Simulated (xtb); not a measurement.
# GFN0-xTB run of C2H10BNSi2 (SMILES CB1C[SiH2][SiH2]N1)

What is the energy change on altering one bond length of C2H10BNSi2 at GFN0-xTB? 

The results are computed with xtb 6.7.1.

18 further runs of the same task are left out: 18 set aside as unsound or not needed.

## Step 1: Starting point

C2H10BNSi2 has 16 atoms, charge 0, and is taken as a singlet. SMILES: `CB1C[SiH2][SiH2]N1`. The coordinates come from a GFN2-xTB relaxation. This is one conformer, not always the lowest.

Bond lengths: C1–B2 1.589 Å, B2–C3 1.596 Å, C3–Si4 1.910 Å, Si4–Si5 2.304 Å, B2–N6 1.401 Å, Si5–N6 1.755 Å, C1–H7 1.090 Å, C1–H8 1.089 Å, C1–H9 1.089 Å, C3–H10 1.092 Å, C3–H11 1.092 Å, Si4–H12 1.473 Å, Si4–H13 1.473 Å, Si5–H14 1.472 Å, Si5–H15 1.472 Å, N6–H16 1.009 Å. Some angles: C1–B2–C3 121.3°, C1–B2–N6 121.2°, C3–B2–N6 117.5°, B2–C3–Si4 110.3°, C3–Si4–Si5 95.4°, Si4–Si5–N6 92.5°, B2–N6–Si5 124.3°, B2–C1–H7 110.5°, B2–C1–H8 111.6°, B2–C1–H9 113.3°.

## Step 2: Energy and forces at GFN0-xTB

File input.inp:

```
$chrg 0
$spin 0
$end
```

File in.coord:

```
$coord angs
    -1.9398100     0.9409300     1.0474700  C
    -0.6433800     0.3516000     0.3423200  B
     0.0732000    -0.9651100     0.8912800  C
     1.5360900    -1.4431900    -0.2399800  Si
     1.3113800     0.3604300    -1.6555300  Si
    -0.0893100     0.9648600    -0.7888900  N
    -2.7796800     0.2553800     0.9373400  H
    -1.7906000     1.0701300     2.1182400  H
    -2.2525600     1.9016000     0.6415100  H
    -0.6460400    -1.7817100     0.9793400  H
     0.4209900    -0.7905000     1.9118400  H
     2.7978600    -1.5238000     0.5164300  H
     1.3328500    -2.7699500    -0.8469500  H
     0.8910400     0.1779200    -3.0542500  H
     2.3051600     1.4462200    -1.6632000  H
    -0.5271900     1.8051800    -1.1369700  H
$end
```

Command:

```sh
$ xtb in.coord --input input.inp --grad --gfn 0 --parallel 1 > out.txt
```

What it wrote:

```text
* xtb version 6.7.1
[...]
          :  # basis functions                  56          :
[...]
          :  # electrons                        34          :
[...]
 Zeroth order Hamiltonian       ...        0 min,  0.000 sec (  9.570%)
[...]
         ::                     SUMMARY                     ::
         :::::::::::::::::::::::::::::::::::::::::::::::::::::
         :: total energy             -17.763853969673 Eh    ::
         :: gradient norm              0.032827879784 Eh/a0 ::
         :: HOMO-LUMO gap              3.391668610386 eV    ::
         ::.................................................::
         :: H0 energy                -17.839277161941 Eh    ::
         :: repulsion energy           0.243125516425 Eh    ::
         :: electrostat energy        -0.128099901604 Eh    ::
         :: -> Gsolv                   0.000000000000 Eh    ::
         ::    -> Gsasa                0.000000000000 Eh    ::
         ::    -> Gshift               0.000000000000 Eh    ::
         :: dispersion energy         -0.005262887597 Eh    ::
         :: short-range corr.         -0.034339534955 Eh    ::
         :: add. restraining           0.000000000000 Eh    ::
         :: total charge               0.000000000000 e     ::
         :::::::::::::::::::::::::::::::::::::::::::::::::::::
[...]
        17        2.0000           -0.3817149             -10.3870 (HOMO)
        18                         -0.2570733              -6.9953 (LUMO)
[...]
     #   Z          covCN         q      C6AA      α(0)
     1   6 C        3.672    -0.271    29.369     7.855
     2   5 B        2.698     0.165    32.310     9.292
     3   6 C        3.619    -0.342    31.546     8.184
     4  14 Si       3.670     0.420   140.290    21.906
     5  14 Si       3.642     0.533   136.605    21.632
     6   7 N        2.522    -0.954    48.476    10.421
     7   1 H        0.925     0.096     1.820     2.110
     8   1 H        0.925     0.094     1.842     2.122
     9   1 H        0.925     0.107     1.724     2.053
    10   1 H        0.924     0.106     1.729     2.056
    11   1 H        0.924     0.107     1.723     2.052
    12   1 H        0.915    -0.115     6.107     3.865
    13   1 H        0.916    -0.113     6.061     3.851
    14   1 H        0.916    -0.098     5.487     3.664
[...]
     #   Z sym  total        # sym  WBO       # sym  WBO       # sym  WBO
 ---------------------------------------------------------------------------
     1   6 C    3.902 --     9 H    0.980     8 H    0.974     7 H    0.971
                             2 B    0.943
     2   5 B    3.066 --     6 N    1.107     1 C    0.943     3 C    0.906
     3   6 C    3.832 --     4 Si   0.965    10 H    0.941    11 H    0.939
                             2 B    0.906
     4  14 Si   3.876 --     5 Si   0.984     3 C    0.965    12 H    0.867
                            13 H    0.867
     5  14 Si   3.851 --     4 Si   0.984     6 N    0.950    15 H    0.874
                            14 H    0.874
     6   7 N    3.060 --     2 B    1.107     5 Si   0.950    16 H    0.943
     7   1 H    0.985 --     1 C    0.971
     8   1 H    0.985 --     1 C    0.974
     9   1 H    0.983 --     1 C    0.980
[...]
          | TOTAL ENERGY              -17.763853969673 Eh   |
          | GRADIENT NORM               0.032827879784 Eh/α |
          | HOMO-LUMO GAP               3.391668610386 eV   |
           -------------------------------------------------
[...]
```

Standard error:

```text
normal termination of xtb
```

Run time: 0.033 s. Hardware: 1 thread of Intel Xeon Platinum 8375C at 2.90GHz (Ice Lake), shared host.

## Step 3: The distorted shape at the same level

File .CHRG:

```
0
```

File .UHF:

```
0
```

File geom.xyz:

```xyz
16

C     -1.87413     0.81488     1.09968
B     -0.57770     0.22555     0.39453
C      0.13888    -1.09116     0.94349
Si     1.60177    -1.56924    -0.18777
Si     1.37706     0.23438    -1.60332
N     -0.02363     0.83881    -0.73668
H     -2.71400     0.12933     0.98955
H     -1.72492     0.94408     2.17045
H     -2.18688     1.77555     0.69372
H     -0.58036    -1.90776     1.03155
H      0.48667    -0.91655     1.96405
H      2.86354    -1.64985     0.56864
H      1.39853    -2.89600    -0.79474
H      0.95672     0.05187    -3.00204
H      2.37084     1.32017    -1.61099
H     -0.52719     1.80518    -1.13697
```

Command:

```sh
$ xtb geom.xyz --gfn 0 --grad --json -P 1 > out.txt 2> xtb.err
```

What it wrote, cut to the lines that bear on the results:

```text
* xtb version 6.7.1
[...]
          :  # basis functions                  56          :
[...]
          :  # electrons                        34          :
[...]
 Zeroth order Hamiltonian       ...        0 min,  0.001 sec ( 11.424%)
[...]
         ::                     SUMMARY                     ::
         :::::::::::::::::::::::::::::::::::::::::::::::::::::
         :: total energy             -17.752781727127 Eh    ::
         :: gradient norm              0.095446866818 Eh/a0 ::
         :: HOMO-LUMO gap              3.398710364829 eV    ::
         ::.................................................::
         :: H0 energy                -17.818096270244 Eh    ::
         :: repulsion energy           0.227888046831 Eh    ::
         :: electrostat energy        -0.122857181511 Eh    ::
         :: -> Gsolv                   0.000000000000 Eh    ::
         ::    -> Gsasa                0.000000000000 Eh    ::
         ::    -> Gshift               0.000000000000 Eh    ::
         :: dispersion energy         -0.005260236995 Eh    ::
         :: short-range corr.         -0.034456085208 Eh    ::
         :: add. restraining           0.000000000000 Eh    ::
         :: total charge               0.000000000000 e     ::
         :::::::::::::::::::::::::::::::::::::::::::::::::::::
[...]
        17        2.0000           -0.3820050             -10.3949 (HOMO)
        18                         -0.2571047              -6.9962 (LUMO)
[...]
          | TOTAL ENERGY              -17.752781727127 Eh   |
          | GRADIENT NORM               0.095446866818 Eh/α |
          | HOMO-LUMO GAP               3.398710364829 eV   |
           -------------------------------------------------
[...]
```

Standard error:

```text
normal termination of xtb
```

Wall time 0.034 s (1 thread of Intel Xeon Platinum 8375C at 2.90GHz (Ice Lake), shared host).

## Step 4: Results

At GFN0-xTB:

| quantity | value |
| --- | --- |
| first shape: total energy | -17.76385 Eh |
| first shape: dipole moment | 0.41 D |
| first shape: HOMO energy | -10.39 eV |
| first shape: LUMO energy | -7.00 eV |
| first shape: HOMO–LUMO gap | 3.39 eV |
| first shape: dispersion energy | -13.82 kJ/mol |
| first shape: largest force on an atom | 1.269 eV/Å |
| first shape: mean polarisability (D4 model) | 105.9 bohr³ |
| distorted shape: total energy | -17.75278 Eh |
| distorted shape: dipole moment | 0.26 D |
| distorted shape: HOMO energy | -10.39 eV |
| distorted shape: LUMO energy | -7.00 eV |
| distorted shape: HOMO–LUMO gap | 3.40 eV |
| distorted shape: dispersion energy | -13.81 kJ/mol |
| distorted shape: largest force on an atom | 3.297 eV/Å |
| distorted shape: mean polarisability (D4 model) | 105.7 bohr³ |
| energy change with the N6–H16 bond stretched from 1.009 to 1.161 Å | 0.301 eV |

**Reading.** With the N6–H16 bond stretched from 1.009 to 1.161 Å the energy rises by 0.30 eV (29.1 kJ/mol). The first shape isn't relaxed at this level, so the change isn't measured from a minimum. The largest force (first shape) is 1.27 eV/Å: the shape isn't a stationary point for this species at this level.
